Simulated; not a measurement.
# Ti3Mo: which structure is lowest, part 3 of 4

Which of 2 starting structures gives the lowest energy for Ti3Mo? Each is relaxed alike.

DFT PBE, scalar-relativistic, plane waves, PAW. The steps go on from the part before.

### 4 Relaxing cell and atoms (candidate A)

The input, input.yaml:

```yaml
crystal:
  lattice:
    - [4.0607917717, 0.0, 0.0]
    - [0.0, 4.0607917717, 0.0]
    - [0.0, 0.0, 4.0607917717]
  atoms:
    - { symbol: Ti, position: [0.0, 0.5, 0.5] }
    - { symbol: Ti, position: [0.5, 0.0, 0.5] }
    - { symbol: Ti, position: [0.5, 0.5, 0.0] }
    - { symbol: Mo, position: [0.0, 0.0, 0.0] }
basis:
  ecutwfc: 420
kpoints:
  mp_grid: { grid: [12, 12, 12] }
hamiltonian:
  xc: pbe
scf:
  occupations: { method: gaussian, width: 0.1 }
output:
  forces: true
  stress: true
  eigenvalues: true
  write_density: true
  write_potential: true
  elf: true
  volumetric_format: npy
relax:
  adjacent_minimum: "off"
  f_tol: 0.01
  max_steps: 80
  cell: { stress_tol: 0.05 }
```

Launch:

```sh
> dft run input.yaml --threads 1 --pin off --max-ram 2560MiB --backend cpu --events-out ev --progress --plain --runs-dir out
```

Standard output:

```text
Warning: RAYON_NUM_THREADS=1 ignored (pool sized by the plan → 1); use --threads N
Engine: dft, x86_64-unknown-linux-gnu
Pseudopotentials: kind: paw
Pseudopotential: Ti, paw, valence charge 12, recommended cutoff 420 eV (normal), Ti.paw
Pseudopotential: Mo, paw, valence charge 14, recommended cutoff 420 eV (normal), Mo.paw
Functional definition: PBE
  parameter kappa = 0.804
  parameter beta = 0.06672455060314922
  exchange = pbe_x(kappa = kappa, mu = beta*pi^2/3)
  correlation = pbe_c(beta = beta)
Crystal: 4 atoms, lattice volume = 66.963 Å³
Basis set: ecut = 420 eV, 1357 PW (Γ), exchange–correlation on 60×60×60 points (8 copies of the dense FFT grid, shifted against one another)
Bands: 30, of which v1, the nominal top of the filled ones, is band 25 counted from 1 (24 counted from 0)
Symmetry: 48 space group operations
Space group: Pm-3m (ITA 221), of the structure as read, at distance tolerance 4.1e-5 Å
k-points: 84 of 1728
Non-local potential: Ti, projectors of the file, l = 0: 3, l = 1: 2, l = 2: 3, l = 3: 1
Non-local potential: Mo, projectors of the file, l = 0: 3, l = 1: 2, l = 2: 2, l = 3: 1
PAW form: soft (Blöchl's): semilocal exchange-correlation on the pseudo side does not see the compensation charge
PAW one-centre angular grid: Ti, 590 points (default); XC on 64 Gauss nodes
PAW one-centre angular grid: Mo, 590 points (default); XC on 64 Gauss nodes
Initial density: superposition of atomic densities (neutral atoms: chi_scale 0, normalization atom), corrected by the library's trained network
Initial wavefunctions: pseudopotential atomic-orbital guess
Functional: x = pbe(κ = 0.804, μ = 0.2195149727645171), c = pbe(β = 0.06672455060314922)
SCF iter   1: F=—  HF=-12454.606059 eV  |F-HF|=—  |Δ(HF+E_count)|=         —  Δρ=4.07e-3  dr2=1.20e-2  ethr=1.77e-3  ⟨swp⟩=4.0  Hψ=8268  notcnv=0
preconditioner: auto → Kerker (q_TF=auto, 2.599 Å⁻¹)  [metal: Δε(μ)=0.008 eV  Ē_g=2.697 eV  σ=0.100 eV  W_gap=0.05  n_scr=18 (ndim 8)  ℏωp=19.3 eV  f_vac=0.000  D(μ)=7.14/eV (n_scr^D=92)]
SCF iter   2: F=—  HF=-12454.604812 eV  |F-HF|=—  |Δ(HF+E_count)|=   1.25e-3  Δρ=1.99e-3  dr2=3.76e-3  ethr=2.40e-5  ⟨swp⟩=1.9  Hψ=3506  notcnv=0
SCF iter   3: F=—  HF=-12454.603973 eV  |F-HF|=—  |Δ(HF+E_count)|=   8.38e-4  Δρ=4.71e-4  dr2=2.51e-4  ethr=7.53e-6  ⟨swp⟩=2.0  Hψ=3211  notcnv=0
SCF iter   4: F=—  HF=-12454.603894 eV  |F-HF|=—  |Δ(HF+E_count)|=   7.92e-5  Δρ=1.08e-4  dr2=9.84e-6  ethr=5.02e-7  ⟨swp⟩=2.0  Hψ=3242  notcnv=0
SCF iter   5: F=—  HF=-12454.603770 eV  |F-HF|=—  |Δ(HF+E_count)|=   1.24e-4  Δρ=3.26e-5  dr2=5.23e-7  ethr=1.97e-8  ⟨swp⟩=2.7  Hψ=4404  notcnv=0
SCF iter   6: F=-12454.603770 eV  HF=-12454.603770 eV  |F-HF|=3.94e-8  |Δ(HF+E_count)|=   1.22e-7  Δρ=7.56e-6  dr2=5.60e-8  ethr=2.00e-10  ⟨swp⟩=8.9  Hψ=15437  notcnv=0
SCF 1 converged in 6 iterations: F = -12454.603770 eV  dr2 = 5.60e-8
relax step   1: F+E_penalty+E_count = -12454.60377043 eV  Δ(F+E_penalty+E_count) = +0.000e0 eV  max|allowed force component| = 2.712e-29 eV/Å  Δτ_max = 0.0000 Å  P = -0.114 GPa  Ω = 66.963 Å³  (6 SCF iters, dr2 threshold 1.00e-7 eV, accepted)
Crystal: 4 atoms, lattice volume = 66.830 Å³
Basis set: ecut = 420 eV, 1309 PW (Γ), exchange–correlation on 60×60×60 points (8 copies of the dense FFT grid, shifted against one another)
Initial density: handed on by an earlier stage of this run
Initial wavefunctions: those handed on with the density
iter 1 solved again at ethr=5.33e-7 eV; its pass at ethr=3.10e-3 eV (dr2=2.66e-4 eV) is discarded
SCF iter   1: F=—  HF=-12454.603910 eV  |F-HF|=—  |Δ(HF+E_count)|=         —  Δρ=3.86e-4  dr2=2.55e-4  ethr=5.33e-7  ⟨swp⟩=1.0  Hψ=10928  notcnv=0
preconditioner: auto → Kerker (q_TF=auto, 2.600 Å⁻¹)  [metal: Δε(μ)=0.008 eV  Ē_g=2.706 eV  σ=0.100 eV  W_gap=0.05  n_scr=18 (ndim 8)  ℏωp=19.3 eV  f_vac=0.000  D(μ)=7.19/eV (n_scr^D=92)]
SCF iter   2: F=—  HF=-12454.603899 eV  |F-HF|=—  |Δ(HF+E_count)|=   1.16e-5  Δρ=1.41e-4  dr2=3.68e-5  ethr=5.11e-7  ⟨swp⟩=1.3  Hψ=2561  notcnv=0
SCF iter   3: F=—  HF=-12454.603775 eV  |F-HF|=—  |Δ(HF+E_count)|=   1.24e-4  Δρ=2.36e-5  dr2=3.00e-7  ethr=7.36e-8  ⟨swp⟩=2.0  Hψ=2966  notcnv=0
SCF iter   4: F=—  HF=-12454.603770 eV  |F-HF|=—  |Δ(HF+E_count)|=   4.85e-6  Δρ=6.17e-6  dr2=4.58e-8  ethr=5.99e-10  ⟨swp⟩=2.6  Hψ=4529  notcnv=0
iter 5 did not close the SCF: its close was put off for the readings that it lacked (scf_convergence_deferred on its scf_iter line)
SCF iter   5: F=-12454.603770 eV  HF=-12454.603770 eV  |F-HF|=2.06e-9  |Δ(HF+E_count)|=   6.62e-9  Δρ=1.96e-6  dr2=3.52e-9  ethr=9.16e-11  ⟨swp⟩=2.1  Hψ=3219  notcnv=0
SCF iter   6: F=-12454.603770 eV  HF=-12454.603770 eV  |F-HF|=5.40e-10  |Δ(HF+E_count)|=  3.66e-10  Δρ=6.83e-7  dr2=6.26e-10  ethr=7.03e-12  ⟨swp⟩=4.6  Hψ=12577  notcnv=0
SCF 2 converged in 6 iterations: F = -12454.603770 eV  dr2 = 6.26e-10
relax step   2: F+E_penalty+E_count = -12454.60377033 eV  Δ(F+E_penalty+E_count) = +1.025e-7 eV  max|allowed force component| = 6.114e-30 eV/Å  Δτ_max = 0.0000 Å  P = +0.157 GPa  Ω = 66.830 Å³  energy of the carried Pulay correction = +1.774e-5 eV  (6 SCF iters, dr2 threshold 3.25e-8 eV, rejected (line search))
Crystal: 4 atoms, lattice volume = 66.907 Å³
iter 1 solved again at ethr=1.86e-7 eV; its pass at ethr=3.10e-3 eV (dr2=9.28e-5 eV) is discarded
SCF iter   1: F=—  HF=-12454.603927 eV  |F-HF|=—  |Δ(HF+E_count)|=         —  Δρ=2.28e-4  dr2=8.92e-5  ethr=1.86e-7  ⟨swp⟩=1.0  Hψ=10918  notcnv=0
preconditioner: auto → Kerker (q_TF=auto, 2.599 Å⁻¹)  [metal: Δε(μ)=0.005 eV  Ē_g=2.703 eV  σ=0.100 eV  W_gap=0.03  n_scr=18 (ndim 8)  ℏωp=19.3 eV  f_vac=0.000  D(μ)=7.23/eV (n_scr^D=92)]
SCF iter   2: F=—  HF=-12454.603805 eV  |F-HF|=—  |Δ(HF+E_count)|=   1.22e-4  Δρ=8.34e-5  dr2=1.28e-5  ethr=1.78e-7  ⟨swp⟩=1.3  Hψ=2562  notcnv=0
SCF iter   3: F=—  HF=-12454.603799 eV  |F-HF|=—  |Δ(HF+E_count)|=   6.22e-6  Δρ=1.36e-5  dr2=1.01e-7  ethr=2.57e-8  ⟨swp⟩=2.0  Hψ=2955  notcnv=0
SCF iter   4: F=—  HF=-12454.603798 eV  |F-HF|=—  |Δ(HF+E_count)|=   8.25e-7  Δρ=3.48e-6  dr2=1.46e-8  ethr=2.02e-10  ⟨swp⟩=2.6  Hψ=4438  notcnv=0
SCF iter   5: F=—  HF=-12454.603798 eV  |F-HF|=—  |Δ(HF+E_count)|=   2.13e-9  Δρ=1.10e-6  dr2=1.12e-9  ethr=2.92e-11  ⟨swp⟩=2.1  Hψ=3219  notcnv=0
SCF iter   6: F=—  HF=-12454.603798 eV  |F-HF|=—  |Δ(HF+E_count)|=  1.09e-10  Δρ=3.64e-7  dr2=1.78e-10  ethr=2.23e-12  ⟨swp⟩=2.0  Hψ=3215  notcnv=0
SCF iter   7: F=-12454.603798 eV  HF=-12454.603798 eV  |F-HF|=1.82e-12  |Δ(HF+E_count)|=  1.82e-11  Δρ=6.02e-8  dr2=3.52e-12  ethr=1.00e-12  ⟨swp⟩=5.0  Hψ=9943  notcnv=0
SCF 3 converged in 7 iterations: F = -12454.603798 eV  dr2 = 3.52e-12
relax step   3: F+E_penalty+E_count = -12454.60379779 eV  Δ(F+E_penalty+E_count) = -2.736e-5 eV  max|allowed force component| = 4.782e-30 eV/Å  Δτ_max = 0.0000 Å  P = -0.000 GPa  Ω = 66.907 Å³  energy of the carried Pulay correction = +7.458e-6 eV  (7 SCF iters, accepted)
Initial wavefunctions: pseudopotential atomic-orbital guess (no wavefunctions were taken with the density)
iter 1 solved again at ethr=9.16e-8 eV; its pass at ethr=3.10e-3 eV (dr2=4.58e-5 eV) is discarded
SCF iter   1: F=—  HF=-12454.603910 eV  |F-HF|=—  |Δ(HF+E_count)|=         —  Δρ=1.52e-6  dr2=3.21e-10  ethr=9.16e-8  ⟨swp⟩=3.1  Hψ=14774  notcnv=0
eigensolver tolerance schedule: the retry pair's looser diagonalisation over-reported the residual by 142496.78 of it (diagonalisation noise at an unbounded share of the residual, at the tolerance the schedule requests for it); recorded, not acted on — ethr = c·dr2/N_el stays at c = 1.0e-1
preconditioner: auto → Kerker (q_TF=auto, 2.599 Å⁻¹)  [metal: Δε(μ)=0.004 eV  Ē_g=2.703 eV  σ=0.100 eV  W_gap=0.02  n_scr=18 (ndim 8)  ℏωp=19.3 eV  f_vac=0.000  D(μ)=7.22/eV (n_scr^D=92)]
SCF iter   2: F=—  HF=-12454.603788 eV  |F-HF|=—  |Δ(HF+E_count)|=   1.22e-4  Δρ=9.41e-7  dr2=9.40e-11  ethr=1.00e-12  ⟨swp⟩=3.1  Hψ=6178  notcnv=0
iter 3 did not close the SCF: its close was put off for the readings that it lacked (scf_convergence_deferred on its scf_iter line)
SCF iter   3: F=-12454.603788 eV  HF=-12454.603788 eV  |F-HF|=2.55e-11  |Δ(HF+E_count)|=  7.64e-11  Δρ=4.89e-7  dr2=2.96e-11  ethr=1.00e-12  ⟨swp⟩=1.0  Hψ=2520  notcnv=0
iter 4 did not close the SCF: its close was put off for the readings that it lacked (scf_convergence_deferred on its scf_iter line)
SCF iter   4: F=-12454.603788 eV  HF=-12454.603788 eV  |F-HF|=1.82e-12  |Δ(HF+E_count)|=  3.27e-11  Δρ=7.73e-8  dr2=1.43e-12  ethr=1.00e-12  ⟨swp⟩=1.0  Hψ=2520  notcnv=0
iter 5 did not close the SCF: its close was put off for the readings that it lacked (scf_convergence_deferred on its scf_iter line)
SCF iter   5: F=-12454.603788 eV  HF=-12454.603788 eV  |F-HF|=1.82e-12  |Δ(HF+E_count)|=  1.82e-12  Δρ=3.56e-8  dr2=4.20e-13  ethr=1.00e-12  ⟨swp⟩=1.0  Hψ=2520  notcnv=0
iter 6 did not close the SCF: its close was put off for the readings that it lacked (scf_convergence_deferred on its scf_iter line)
SCF iter   6: F=-12454.603788 eV  HF=-12454.603788 eV  |F-HF|=0.00e0  |Δ(HF+E_count)|=  1.82e-12  Δρ=1.12e-8  dr2=2.76e-14  ethr=1.00e-12  ⟨swp⟩=1.0  Hψ=2520  notcnv=0
SCF iter   7: F=-12454.603788 eV  HF=-12454.603788 eV  |F-HF|=1.82e-12  |Δ(HF+E_count)|=    0.00e0  Δρ=5.93e-9  dr2=9.69e-15  ethr=1.00e-12  ⟨swp⟩=2.1  Hψ=7408  notcnv=0
SCF 4 converged in 7 iterations: F = -12454.603788 eV  dr2 = 9.69e-15
relax step   4: F+E_penalty+E_count = -12454.60378821 eV  Δ(F+E_penalty+E_count) = +9.581e-6 eV  max|allowed force component| = 1.090e-29 eV/Å  Δτ_max = 0.0000 Å  P = +0.000 GPa  Ω = 66.907 Å³  stress off target by 2.28e-4 GPa  SCF on the basis re-selected at this cell (its energy is not comparable with the rows above)  (7 SCF iters)
basis re-selected at this cell: Δ(F+E_penalty+E_count) = +9.581e-6 eV, ΔP = +0.000 GPa vs the last step (what re-selecting the basis moved, of the pressure what is left beyond the Pulay correction that the steps carried, after the strain that the cell walked since its last selection, with what the two solves' SCF thresholds leave and, on support functions, any second-order correction that the steps lacked; it is no measure of the basis error at this ecutwfc). This SCF's stress stands 2.28e-4 GPa from its target on what of the cell is left free (relax.cell.stress_tol is 5.00e-2 GPa) and its largest allowed force component is 1.09e-29 eV/Å (relax.f_tol is 1.00e-2 eV/Å): within both
SCF converged after 7 iterations
Free energy (F): -12454.603788 eV
Harris-Foulkes:  -12454.603788 eV  (|F-HF|=1.82e-12)
Internal energy: -12454.567688 eV  (E = F + TS)
E sigma→0 (E₀):  -12454.585738 eV
Entropy (-TS):   -0.036100 eV (-9.025 meV/atom)
Fermi energy:    15.231093 eV
--- Per-component energies (eV) ---
  E_band       = -531.619274
  E_kinetic    = 1259.292024
  E_local      = -3227.895877  (includes V_loc(G=0)·N_el)
  E_nonlocal   = 167.727865
  E_hartree    = 1260.555425
  E_xc         = -475.912822
  E_vxc        = -594.862887  (∫ρ·V_xc dr)
  E_paw        = -6344.297200  (= ΣΔE_a)
  E_vpaw       = -656.991654  (= ΣTr[D̂ρ^β])
  E_aug_tail   = 0.000408  (compensation charges beyond the density's cutoff)
  E_ewald      = -5094.037511
  E_smearing   = -0.036100  (= −TS)
  E_closure    = -0.000000  (closes the sum)
  Σ components = -12454.603788   (vs F -12454.603788, Δ=0.00e0)
--- Forces (eV/Å), atoms counted from 1 ---
  atom   1  Ti     0.00000000    -0.00000000    -0.00000000
  atom   2  Ti     0.00000000     0.00000000     0.00000000
  atom   3  Ti     0.00000000     0.00000000     0.00000000
  atom   4  Mo     0.00000000     0.00000000    -0.00000000
  max |Σ_I F_I| component: 2.37e-29 eV/Å
--- Stress (GPa, compression-positive) ---
        0.000228       0.000000      -0.000000
        0.000000       0.000228       0.000000
       -0.000000       0.000000       0.000228
  P = ⅓ Tr σ = 0.0002 GPa (0.002 kbar)
--- Band table (eV; the first three rows and the last of 84) ---
  k-point 0: bands = ["-45.2053", "-41.4556", "-41.3159", "-41.3159", "-19.3586", "-19.3586", "-19.3586", "-17.8594", "-17.8594", "-17.8594", "-17.6034", "-17.6034", "-17.6034", "-17.3906", "-17.3906", "-17.3906", "8.9099", "11.6752", "11.6752", "12.4167", "12.7016", "12.7016", "12.7016", "15.7497", "15.7497", "15.7497", "17.6230", "17.6230", "18.3537", "18.3537"]
  k-point 1: bands = ["-45.2052", "-41.4536", "-41.3180", "-41.3158", "-19.3566", "-19.3566", "-19.3559", "-17.8565", "-17.8565", "-17.8547", "-17.6050", "-17.6050", "-17.6042", "-17.4014", "-17.3945", "-17.3945", "8.9908", "11.7241", "11.7283", "12.4596", "12.7375", "12.7474", "12.7474", "15.6855", "15.7845", "15.7845", "17.5558", "17.6425", "17.8469", "17.8469"]
  k-point 2: bands = ["-45.2049", "-41.4477", "-41.3243", "-41.3157", "-19.3510", "-19.3510", "-19.3486", "-17.8486", "-17.8486", "-17.8405", "-17.6092", "-17.6092", "-17.6065", "-17.4325", "-17.4057", "-17.4057", "9.2289", "11.8493", "11.8800", "12.5879", "12.8432", "12.8836", "12.8836", "15.5037", "15.8842", "15.8842", "17.1092", "17.1092", "17.3528", "17.5688"]
  k-point 83: bands = ["-45.2017", "-41.3622", "-41.3622", "-41.3622", "-19.4029", "-19.4029", "-19.4029", "-18.0702", "-17.7772", "-17.7772", "-17.7772", "-17.4354", "-17.4354", "-17.4354", "-17.4108", "-17.4108", "11.8815", "11.8815", "11.8815", "12.3714", "15.0128", "15.0128", "15.5956", "15.5956", "15.5956", "15.8623", "15.8927", "15.8927", "15.8927", "16.1231"]
--- Relaxed structure (3 steps of the walk, 2 accepted, 1 SCFs on fresh bases) ---
  F+E_penalty+E_count = -12454.60378821 eV   max|allowed force component| = 1.090e-29 eV/Å   (the final SCF, on the basis selected at the relaxed cell)
  cell:  # Å, volume = 66.9067 Å³
    - [4.059662556925666, 6.419766481290786e-35, 3.209883240645393e-35]
    - [6.419766481290786e-35, 4.059662556925666, 0.0]
    - [3.209883240645393e-35, 0.0, 4.059662556925666]
  atoms:
    - { symbol: Ti, position: [-1.1681986356635464e-47, 0.5, 0.5] }
    - { symbol: Ti, position: [0.5, 1.9096903853608738e-48, 0.5] }
    - { symbol: Ti, position: [0.5, 0.5, 3.8193807707217476e-48] }
    - { symbol: Mo, position: [-1.527698396079271e-47, -1.6849614662639018e-48, 2.2466152883518673e-49] }
```

It took 60 s on 1 thread of Intel Xeon at 2.70GHz, shared host; peak memory 0.47 GiB.

Step by step:

```
step  energy from step 1 (eV/cell)  largest force component (eV/Å)  pressure (GPa)  volume (Å³)
   1                        0.0000                          0.0000           -0.11        66.96
   2                        0.0000                          0.0000            0.16        66.83
   3                        0.0000                          0.0000            0.00        66.91
   4                        0.0000                          0.0000            0.00        66.91
```

Step 1 is the start. Step 4 repeats the geometry before it on a plane-wave basis chosen anew for that cell, so its energy need not be comparable with the rows above. Step 2 was tried and not accepted.

|  | before | after | change |
| --- | --- | --- | --- |
| a (Å) | 4.061 | 4.060 | 0.0 % |
| b (Å) | 4.061 | 4.060 | 0.0 % |
| c (Å) | 4.061 | 4.060 | 0.0 % |
| volume (Å³/atom) | 16.74 | 16.73 | -0.1 % |
| shortest distance (Å) | 2.871 | 2.871 | 0.0 % |
| space group (0.01 Å) | Pm-3m | Pm-3m | same |

Forces and stress were held to the start's 48 operations: a distortion of lower symmetry was not tested.

Density in a lattice plane of the grid's cell (edges 4.06 and 4.06 Å, at 0.000 of the third edge), which holds Ti and Mo.

Values in e/Å³, 12 rows by 12 columns:
```
 6.16  5.09  2.12  0.49  0.23  0.18  0.17  0.18  0.23  0.49  2.12  5.09
 2.90  2.12  0.87  0.34  0.22  0.19  0.18  0.19  0.22  0.34  0.87  2.12
 0.59  0.49  0.34  0.26  0.25  0.31  0.35  0.31  0.25  0.26  0.34  0.49
 0.23  0.23  0.22  0.25  0.46  1.42  2.15  1.42  0.46  0.25  0.22  0.23
 0.18  0.18  0.19  0.31  1.42  5.72  7.89  5.72  1.42  0.31  0.19  0.18
 0.17  0.17  0.18  0.35  2.15  7.89 10.02  7.89  2.15  0.35  0.18  0.17
 0.18  0.18  0.19  0.31  1.42  5.72  7.89  5.72  1.42  0.31  0.19  0.18
 0.23  0.23  0.22  0.25  0.46  1.42  2.15  1.42  0.46  0.25  0.22  0.23
 0.59  0.49  0.34  0.26  0.25  0.31  0.35  0.31  0.25  0.26  0.34  0.49
 2.90  2.12  0.87  0.34  0.22  0.19  0.18  0.19  0.22  0.34  0.87  2.12
 6.16  5.09  2.12  0.49  0.23  0.18  0.17  0.18  0.23  0.49  2.12  5.09
 6.35  6.16  2.90  0.59  0.23  0.18  0.17  0.18  0.23  0.59  2.90  6.16
```
Columns run along the first of these edges and rows up along the second, over one cell in 12 and 12 even steps from the bottom left corner. Atoms in the plane (fractional): Ti at (0.50, 0.50), Mo at (1.00, 0.00).

ELF in the same plane.

Ten even steps from '0' (0.02) to '9' (0.73):
```
579985223567876532258997
999974223566666532247999
998753234444444443235789
665433333321112333333456
222233332111111123333222
222333221233433212233322
444443213577777531234444
666542125887678852124566
777531136863236863113577
887531137841014873113578
777531136863236863113577
666542125887678852124566
444443213577777531234444
222333221233433212233322
222233332111111123333222
665433333321112333333456
998753234444444443235789
999974223566666532247999
579985223567876532258997
358985223568886532258985
```
Columns run along the first of these edges and rows up along the second, over one cell in 24 and 20 even steps from the bottom left corner. Atoms in the plane (fractional): Ti at (0.50, 0.50), Mo at (1.00, 0.00).

Both are smooth fields of the valence electrons: close to the nuclei they are not physical.

Outside the cores ELF peaks at 0.73 between the atoms, 1.9 Å from Ti.

### 5 Candidate B: A15 type (Pm-3n, No. 223)

It takes space group Pm-3n (No. 223, cubic). Conventional cell: a = 4.944 Å, b = 4.944 Å, c = 4.944 Å, α = 90.00°, β = 90.00°, γ = 90.00°. Ti (site symmetry -4m2) has 2 Ti at 2.47 Å and 4 Mo at 2.76 Å as nearest neighbours. Around Mo (site symmetry m-3) lie 12 Ti at 2.76 Å.

```xyz
8
Lattice="4.9444 0.0000 0.0000 0.0000 4.9444 0.0000 0.0000 0.0000 4.9444" Properties=species:S:1:pos:R:3 pbc="T T T"
Ti    0.0000    2.4722    1.2361
Ti    0.0000    2.4722    3.7083
Ti    1.2361    0.0000    2.4722
Ti    3.7083    0.0000    2.4722
Ti    2.4722    3.7083    0.0000
Ti    2.4722    1.2361    0.0000
Mo    0.0000    0.0000    0.0000
Mo    2.4722    2.4722    2.4722
```

### 6 Probe: one point at the start (candidate B)

The input, input.yaml:

```yaml
crystal:
  lattice:
    - [4.9443974737, 0.0, 0.0]
    - [0.0, 4.9443974737, 0.0]
    - [0.0, 0.0, 4.9443974737]
  atoms:
    - { symbol: Ti, position: [0.0, 0.5, 0.25] }
    - { symbol: Ti, position: [0.0, 0.5, 0.75] }
    - { symbol: Ti, position: [0.25, 0.0, 0.5] }
    - { symbol: Ti, position: [0.75, 0.0, 0.5] }
    - { symbol: Ti, position: [0.5, 0.75, 0.0] }
    - { symbol: Ti, position: [0.5, 0.25, 0.0] }
    - { symbol: Mo, position: [0.0, 0.0, 0.0] }
    - { symbol: Mo, position: [0.5, 0.5, 0.5] }
basis:
  ecutwfc: 420
kpoints:
  mp_grid: { grid: [4, 4, 4] }
hamiltonian:
  xc: pbe
scf:
  occupations: { method: gaussian, width: 0.1 }
  lower_state_search: "off"
output:
  forces: true
  stress: true
  eigenvalues: true
```

Launch:

```sh
> dft run input.yaml --threads 1 --pin off --max-ram 2560MiB --backend cpu --events-out ev --progress --plain --runs-dir out
```

Standard output, shortened:

```text
[...]
SCF converged after 7 iterations
Free energy (F): -24908.781108 eV
[...]
E sigma→0 (E₀):  -24908.741309 eV
Entropy (-TS):   -0.079598 eV (-9.950 meV/atom)
Fermi energy:    16.774990 eV
[...]
--- Forces (eV/Å), atoms counted from 1 ---
  atom   1  Ti     0.00000000    -0.00000000     0.00000000
  atom   2  Ti     0.00000000    -0.00000000     0.00000000
  atom   3  Ti    -0.00000000     0.00000000     0.00000000
[...]
  atom   5  Ti    -0.00000000    -0.00000000     0.00000000
  atom   6  Ti     0.00000000     0.00000000     0.00000000
  atom   7  Mo     0.00000000     0.00000000     0.00000000
  atom   8  Mo     0.00000000    -0.00000000     0.00000000
[...]
--- Stress (GPa, compression-positive) ---
       15.143574       0.000000       0.000000
        0.000000      15.143574       0.000000
        0.000000       0.000000      15.143574
  P = ⅓ Tr σ = 15.1436 GPa (151.436 kbar)
--- Band table (eV; the first three rows and the last of 10) ---
[...]
```

It took 6.4 s on 1 thread of Intel Xeon at 2.70GHz, shared host; peak memory 0.43 GiB.

Read-out: pressure 15.1 GPa, largest force 0.00 eV/Å, gap on this mesh none (metal). With stress or forces this large, a rough relaxation on a coarse mesh goes ahead of the careful one.

[end of part 3 of 4]
